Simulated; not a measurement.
# Ga2S3: the cost of one run

Program: an electronic-structure code. Level of theory: DFT, PBE, plane-wave PAW, default files, scalar-relativistic, frozen cores, as far as a step names no other. These are calculated values, not measurements.

### 1 The starting structure

It takes space group Cc (No. 9, monoclinic). The conventional cell has a = 11.107 Å, b = 6.395 Å, c = 7.021 Å, α = 90.00°, β = 121.17°, γ = 90.00°. Ga (site symmetry 1) has 4 S at 2.19 to 2.33 Å as nearest neighbours. Ga (site symmetry 1) has 4 S at 2.20 to 2.32 Å as nearest neighbours. S (site symmetry 1) is surrounded by 2 Ga at 2.19 to 2.20 Å. S (site symmetry 1) is surrounded by 3 Ga at 2.31 to 2.32 Å. S (site symmetry 1) is surrounded by 3 Ga at 2.31 to 2.33 Å.

Coordinates:

```cif
data_structure
_symmetry_space_group_name_H-M 'Cc'
_symmetry_Int_Tables_number 9
_cell_length_a 11.1070
_cell_length_b 6.3950
_cell_length_c 7.0210
_cell_angle_alpha 90.000
_cell_angle_beta 121.170
_cell_angle_gamma 90.000
_cell_volume 426.70
loop_
_atom_site_label
_atom_site_type_symbol
_atom_site_symmetry_multiplicity
_atom_site_Wyckoff_symbol
_atom_site_fract_x
_atom_site_fract_y
_atom_site_fract_z
_atom_site_occupancy
Ga1 Ga 4 a 0.54213 0.90234 0.12512 1
Ga2 Ga 4 a 0.70026 0.43206 0.11559 1
S1 S 4 a 0.99500 0.08610 0.98380 1
S2 S 4 a 0.83780 0.40750 0.49990 1
S3 S 4 a 0.67410 0.08400 0.00840 1
```

The earlier run gave: gap on the mesh 1.89 eV, largest force 0.320 eV/Å, pressure 3.6 GPa.

The printed gradients, by site:

```tsv
site	atoms	first shell	V_zz (10²¹ V/m²)	η	C_Q (MHz)
Ga1	1, 2	4 S at 2.19–2.33 Å	-5.37	0.36	-13.9 (⁷¹Ga)
Ga3	3, 4	4 S at 2.20–2.32 Å	-5.48	0.14	-14.2 (⁷¹Ga)
S5	5, 6	2 Ga at 2.19–2.20 Å, angle 106°	-14.65	0.53	24.6 (³³S)
S7	7, 8	3 Ga at 2.31–2.32 Å	-9.84	0.10	16.5 (³³S)
S9	9, 10	3 Ga at 2.31–2.33 Å	-9.96	0.06	16.7 (³³S)
```

C_Q = eQV_zz/h, which is 24.18 MHz for Q = 1 b and V_zz = 10²¹ V/m²; η = (V_xx − V_yy)/V_zz. Nuclear quadrupole moments: year-2017 set (Pyykkö).

### 2 Functional PBEsol at the relaxed positions

Contents of input.yaml:

```yaml
crystal:
  lattice:
    - [5.5535, -3.1975, 0.0]
    - [5.5535, 3.1975, 0.0]
    - [-3.63392, 0.0, 6.00742]
  atoms:
    - { symbol: Ga, position: [0.6386683505, 0.4442381338, 0.1242339286] }
    - { symbol: Ga, position: [0.4442381338, 0.6386683505, 0.6242339286] }
    - { symbol: Ga, position: [0.2678931884, 0.1322479523, 0.1157895602] }
    - { symbol: Ga, position: [0.1322479523, 0.2678931884, 0.6157895602] }
    - { symbol: S, position: [0.9080020432, 0.0765046776, 0.9804001656] }
    - { symbol: S, position: [0.0765046776, 0.9080020432, 0.4804001656] }
    - { symbol: S, position: [0.4373129317, 0.2396742612, 0.5025791082] }
    - { symbol: S, position: [0.2396742612, 0.4373129317, 1.0025791082] }
    - { symbol: S, position: [0.5952310145, 0.7588074468, 0.0098072374] }
    - { symbol: S, position: [0.7588074468, 0.5952310145, 0.5098072374] }
kpoints:
  mp_grid: { grid: [8, 8, 7] }
scf:
  occupations: { method: fermi_dirac, width: 0.02 }
hamiltonian:
  xc: pbesol
  pseudopotentials: { kind: paw, frozen_core: stored }
output:
  forces: true
  stress: true
  populations: true
  efg: { quadrupole_moments_barn: { Ga: 0.107, S: -0.0694 } }
```

Run with:

```sh
$ dft run input.yaml --threads 4 --pin off --max-ram 8192MiB --backend cpu --events-out ev --progress --plain --runs-dir out
```

What time and memory should one allow on 4 threads of Intel Xeon 6975P-C (Granite Rapids), shared host?

About 21 s, with a peak of 1.3 GiB.
